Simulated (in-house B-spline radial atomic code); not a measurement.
# Fl⁴⁺: density, ELF and screening along the radius

Aim: the shell structure of Fl⁴⁺ in the radial density, the electron localisation function and the screened nuclear charge, under several settings.

Program: in-house B-spline radial atomic code version 1. Level of theory: several methods, spin-polarised, as named in each step; spherical all-electron atom at the radial basis limit. These are calculated values, not measurements, unless marked.

### 1 Starting point

- element: flerovium (Z = 114)
- charge: +4
- electrons: 110
- configuration: [Rn] 5f14 6d9 7s1
- nucleus: point (non-relativistic runs) or finite (X2C runs)

Outer shells as boxes (Hund's rule):

[Rn] 5f14 6d9 7s1
```
[Rn] core
5f [↑↓][↑↓][↑↓][↑↓][↑↓][↑↓][↑↓]
6d [↑↓][↑↓][↑↓][↑↓][↑ ]
7s [↑ ]
```

Where spins are not typed, each open shell is filled with up spins first.

The configuration is taken from the isoelectronic series, and need not be the lowest at this charge.

### 2 LDA (VWN5), non-rel.

Settings of the run:

```ini
Z = 114
electrons = 110.0
configuration = [Rn] 5f14 6d9 7s1
hamiltonian = nr
method = lda,vwn
spin_polarised = True
```

On the command line:

```sh
$ python run_scf.py task.json out
```

task.json lists these runs, among others, and the program works through them in turn.

The program writes no log. Results of the run, from its result record (rounded, main fields):

```text
{
  "status": "converged",
  "scf [iteration, energy, orbital gradient]": [
    [1, -42657.6129563, 1.33],
    [2, -42662.6187504, 0.916],
    [3, -42680.1836478, 0.0907],
    [4, -42680.3686214, 0.0245],
    [5, -42680.3818122, 0.00952],
    [6, -42680.3841294, 0.000945],
    [7, -42680.3841377, 0.000266],
    [8, -42680.3841401, 7.94e-05],
    [9, -42680.3841402, 2.68e-06],
    [10, -42680.3841402, 8.19e-08]
  ],
  "energy [hartree]": {"total": -42680.3841402, "kinetic": 42671.1700687, "nuclear": -100952.644134, "coulomb": 16204.1222553, "xc": -603.032330508},
  "orbitals [hartree, bohr; first row names the columns]": [
    ["name", "occ", "eps", "<r>", "<r^2>", "<1/r>", "r_max", "density_at_nucleus", "spin_orbit_zeta"],
    ["1s up", 1.0, -5761.0056, 0.01325, 0.00023444, 113.39, 0.008805, 466540.0, "-"],
    ["1s down", 1.0, -5761.0047, 0.01325, 0.00023444, 113.39, 0.008805, 466540.0, "-"],
    ["2s up", 1.0, -1045.4682, 0.055026, 0.0035435, 27.131, 0.047369, 53361.0, "-"],
    ["2s down", 1.0, -1045.4656, 0.055026, 0.0035435, 27.131, 0.047369, 53361.0, "-"],
    ["2p up", 3.0, -1018.7765, 0.046281, 0.0025867, 27.195, 0.036554, "-", 163.42],
    ["2p down", 3.0, -1018.7742, 0.046281, 0.0025867, 27.195, 0.036554, "-", 163.42],
    ["3s up", 1.0, -284.72914, 0.13482, 0.02068, 10.886, 0.12639, 12837.0, "-"],
    ["3s down", 1.0, -284.72755, 0.13482, 0.02068, 10.886, 0.12639, 12837.0, "-"],
    ["3p up", 3.0, -270.99747, 0.12719, 0.018669, 10.867, 0.11788, "-", 38.589],
    ["3p down", 3.0, -270.99596, 0.12719, 0.018669, 10.867, 0.11788, "-", 38.589],
    ["3d up", 5.0, -245.23627, 0.10929, 0.013856, 10.845, 0.09104, "-", 6.6912],
    ["3d down", 5.0, -245.23438, 0.10929, 0.013856, 10.845, 0.09104, "-", 6.6912],
    ["4s up", 1.0, -82.41173, 0.27755, 0.086504, 5.1385, 0.26835, 3760.4, "-"],
    ["4s down", 1.0, -82.409487, 0.27755, 0.086502, 5.1385, 0.26835, 3760.5, "-"],
    ["4p up", 3.0, -75.597064, 0.27421, 0.085026, 5.0767, 0.26362, "-", 11.009],
    ["4p down", 3.0, -75.594758, 0.27421, 0.085024, 5.0768, 0.26362, "-", 11.009],
    ["4d up", 5.0, -62.747335, 0.26495, 0.080347, 4.958, 0.24938, "-", 1.7916],
    ["4d down", 5.0, -62.744835, 0.26494, 0.080345, 4.958, 0.24938, "-", 1.7916],
    ["5s up", 1.0, -21.797162, 0.53908, 0.32412, 2.5573, 0.52223, 1127.1, "-"],
    ["5s down", 1.0, -21.792738, 0.53906, 0.32408, 2.5574, 0.52224, 1127.0, "-"],
    ["5p up", 3.0, -18.779534, 0.55057, 0.33942, 2.478, 0.52929, "-", 3.1636],
    ["5p down", 3.0, -18.774953, 0.55053, 0.33936, 2.4781, 0.5293, "-", 3.1637],
    ["4f up", 7.0, -44.603734, 0.24313, 0.067815, 4.7873, 0.20352, "-", 0.43248],
    ["4f down", 7.0, -44.601404, 0.24312, 0.067813, 4.7874, 0.20352, "-", 0.43249],
    ["5d up", 5.0, -13.266842, 0.57761, 0.37691, 2.309, 0.54381, "-", 0.46297],
    ["5d down", 5.0, -13.261718, 0.57752, 0.37677, 2.3093, 0.54382, "-", 0.46307],
    ["6s up", 1.0, -5.0209218, 1.1049, 1.3563, 1.1874, 1.0371, 264.17, "-"],
    ["6s down", 1.0, -4.9982559, 1.1036, 1.353, 1.189, 1.0364, 265.07, "-"],
    ["6p up", 3.0, -3.9747599, 1.1849, 1.5658, 1.0996, 1.0944, "-", 0.66737],
    ["6p down", 3.0, -3.9499847, 1.183, 1.5606, 1.1015, 1.0935, "-", 0.6703],
    ["5f up", 7.0, -6.1394791, 0.64581, 0.48092, 1.9941, 0.57225, "-", 0.085806],
    ["5f down", 7.0, -6.1325585, 0.6454, 0.48023, 1.9951, 0.5722, "-", 0.085895],
    ["6d up", 5.0, -2.2809732, 1.4334, 2.3178, 0.8959, 1.2624, "-", 0.070791],
    ["6d down", 4.0, -2.2504201, 1.4285, 2.3013, 0.89918, 1.2603, "-", 0.071434],
    ["7s up", 1.0, -1.520667, 2.4145, 6.4391, 0.52055, 2.2518, 49.733, "-"]
  ],
  "sum_r [bohr^k]": {"-1": 885.5495, "1": 54.59691, "2": 55.2534},
  "density_at_nucleus [bohr^-3]": 1075830.0,
  "spin_density_at_nucleus [bohr^-3]": 48.77905,
  "mass_velocity [hartree]": -14768.66,
  "darwin [hartree]": 10258.86,
  "radius_at_0.001 [bohr]": 3.593,
  "radius_enclosing_fraction [bohr]": {"0.5": 0.3122, "0.9": 1.198, "0.99": 2.298},
  "slater [hartree]": {
    "F0(6d up,6d up)": 0.628,
    "F2(6d up,6d up)": 0.34066,
    "F4(6d up,6d up)": 0.23194,
    "F0(6d up,6d down)": 0.62907,
    "F2(6d up,6d down)": 0.34132,
    "F4(6d up,6d down)": 0.23245,
    "F0(6d up,7s up)": 0.43705,
    "G2(6d up,7s up)": 0.070283,
    "F0(6d down,6d down)": 0.63014,
    "F2(6d down,6d down)": 0.34198,
    "F4(6d down,6d down)": 0.23296,
    "F0(6d down,7s up)": 0.43733,
    "F0(7s up,7s up)": 0.37229
  }
}
```

Wall time 0.92 s (1 thread, shared host).

radius_at_0.001 is where the density falls to 0.001 electrons per bohr³.

Fields along the radius, from the same record (one point in 2):

| r (bohr) | 4πr²n (1/bohr) | ELF | screened charge r·V (e) | reduced gradient s | 4πr²(n↑−n↓) |
| --- | --- | --- | --- | --- | --- |
| 0.00275 | 54.67 | 0.9976 | 111.6 | 0.4408 | 0.002396 |
| 0.00436 | 95.53 | 0.9935 | 110.3 | 0.4930 | 0.003941 |
| 0.00689 | 136.2 | 0.9708 | 108.3 | 0.5757 | 0.004666 |
| 0.0109 | 148.9 | 0.7907 | 105.3 | 0.6671 | 0.002524 |
| 0.0173 | 140.8 | 0.3600 | 101.1 | 0.5332 | 0.0005143 |
| 0.0273 | 181.2 | 0.5356 | 95.17 | 0.2623 | 0.01412 |
| 0.0432 | 220.1 | 0.6655 | 87.06 | 0.3779 | 0.04465 |
| 0.0683 | 197.2 | 0.3994 | 76.72 | 0.2891 | 0.06761 |
| 0.108 | 223.4 | 0.6490 | 64.09 | 0.3018 | 0.02457 |
| 0.171 | 167.9 | 0.3873 | 50.12 | 0.2311 | 0.09469 |
| 0.271 | 149.4 | 0.6755 | 36.09 | 0.4210 | 0.03156 |
| 0.428 | 75.98 | 0.4087 | 23.93 | 0.1527 | 0.2958 |
| 0.678 | 55.41 | 0.5570 | 13.84 | 0.5080 | 0.02019 |
| 1.07 | 23.77 | 0.5485 | 7.719 | 0.3833 | 0.8852 |
| 1.70 | 8.343 | 0.5197 | 4.731 | 0.8861 | 0.9253 |
| 2.68 | 1.030 | 0.1899 | 4.068 | 1.972 | 0.5662 |
| 4.25 | 0.03807 | 0.1715 | 4.001 | 8.115 | 0.03528 |
| 6.72 | 0.00007 | 0.008698 | 4.000 | 100.2 | 0.00007 |

### 3 PBE, non-rel.

Settings of the run:

```ini
Z = 114
electrons = 110.0
configuration = [Rn] 5f14 6d9 7s1
hamiltonian = nr
method = pbe,pbe
spin_polarised = True
```

Results of the run:

```text
{
  "status": "converged",
  "scf [iteration, energy, orbital gradient]": [
    [1, -42670.5106579, 1.59],
    [2, -42675.8746948, 0.874],
    [3, -42693.1076422, 0.0897],
    [4, -42693.2932329, 0.0218],
    [5, -42693.3053355, 0.00885],
    [6, -42693.3074776, 0.001],
    [7, -42693.3074852, 0.000283],
    [8, -42693.3074883, 6.14e-05],
    [9, -42693.3074884, 1.96e-06],
    [10, -42693.3074884, 6.08e-08]
  ],
  "energy [hartree]": {"total": -42693.3074884, "kinetic": 42686.5844187, "nuclear": -100969.156039, "coulomb": 16205.3062179, "xc": -616.042086352},
  "orbitals [hartree, bohr; first row names the columns]": [
    ["name", "occ", "eps", "<r>"],
    ["1s up", 1.0, -5763.7541, 0.013245],
    ["1s down", 1.0, -5763.7534, 0.013245],
    ["2s up", 1.0, -1045.8365, 0.05501],
    ["2s down", 1.0, -1045.8338, 0.05501],
    ["2p up", 3.0, -1018.9433, 0.046275],
    ["2p down", 3.0, -1018.9411, 0.046275],
    ["3s up", 1.0, -284.8142, 0.13478],
    ["3s down", 1.0, -284.81283, 0.13478],
    ["3p up", 3.0, -271.02509, 0.12716],
    ["3p down", 3.0, -271.02379, 0.12716],
    ["3d up", 5.0, -245.23887, 0.10929],
    ["3d down", 5.0, -245.23705, 0.10929],
    ["4s up", 1.0, -82.442991, 0.27732],
    ["4s down", 1.0, -82.441097, 0.27731],
    ["4p up", 3.0, -75.60608, 0.27403],
    ["4p down", 3.0, -75.604062, 0.27403],
    ["4d up", 5.0, -62.740386, 0.26482],
    ["4d down", 5.0, -62.738045, 0.26481],
    ["5s up", 1.0, -21.824311, 0.53884],
    ["5s down", 1.0, -21.820277, 0.53883],
    ["5p up", 3.0, -18.795757, 0.55037],
    ["5p down", 3.0, -18.791652, 0.55035],
    ["4f up", 7.0, -44.586125, 0.24305],
    ["4f down", 7.0, -44.583912, 0.24305],
    ["5d up", 5.0, -13.270005, 0.57741],
    ["5d down", 5.0, -13.265484, 0.57733],
    ["6s up", 1.0, -5.0110179, 1.1064],
    ["6s down", 1.0, -4.9862016, 1.1047],
    ["6p up", 3.0, -3.9662252, 1.1863],
    ["6p down", 3.0, -3.938645, 1.1838],
    ["5f up", 7.0, -6.1293534, 0.64565],
    ["5f down", 7.0, -6.1230668, 0.64522],
    ["6d up", 5.0, -2.2743259, 1.4321],
    ["6d down", 4.0, -2.2395733, 1.4269],
    ["7s up", 1.0, -1.504438, 2.4267]
  ],
  "sum_r [bohr^k]": {"-1": 885.6944, "1": 54.59513, "2": 55.27493}
}
```

It took 0.86 s on 1 thread, shared host.

Fields along the radius, from the same record (one point in 4):

| r (bohr) | 4πr²n (1/bohr) | ELF | screened charge r·V (e) | reduced gradient s | 4πr²(n↑−n↓) |
| --- | --- | --- | --- | --- | --- |
| 0.00276 | 54.99 | 0.9976 | 111.6 | 0.4411 | 0.002364 |
| 0.00690 | 136.3 | 0.9706 | 108.2 | 0.5761 | 0.004571 |
| 0.0173 | 140.8 | 0.3597 | 101.1 | 0.5332 | 0.0004277 |
| 0.0433 | 220.1 | 0.6645 | 87.02 | 0.3788 | 0.04417 |
| 0.108 | 223.5 | 0.6493 | 64.08 | 0.3019 | 0.02408 |
| 0.272 | 148.5 | 0.6732 | 35.98 | 0.4255 | 0.02847 |
| 0.680 | 55.01 | 0.5534 | 13.79 | 0.5124 | 0.01680 |
| 1.70 | 8.341 | 0.5203 | 4.729 | 0.8918 | 0.9318 |
| 4.27 | 0.03921 | 0.1953 | 4.001 | 7.856 | 0.03666 |

(Continued in part 2 of 2.)
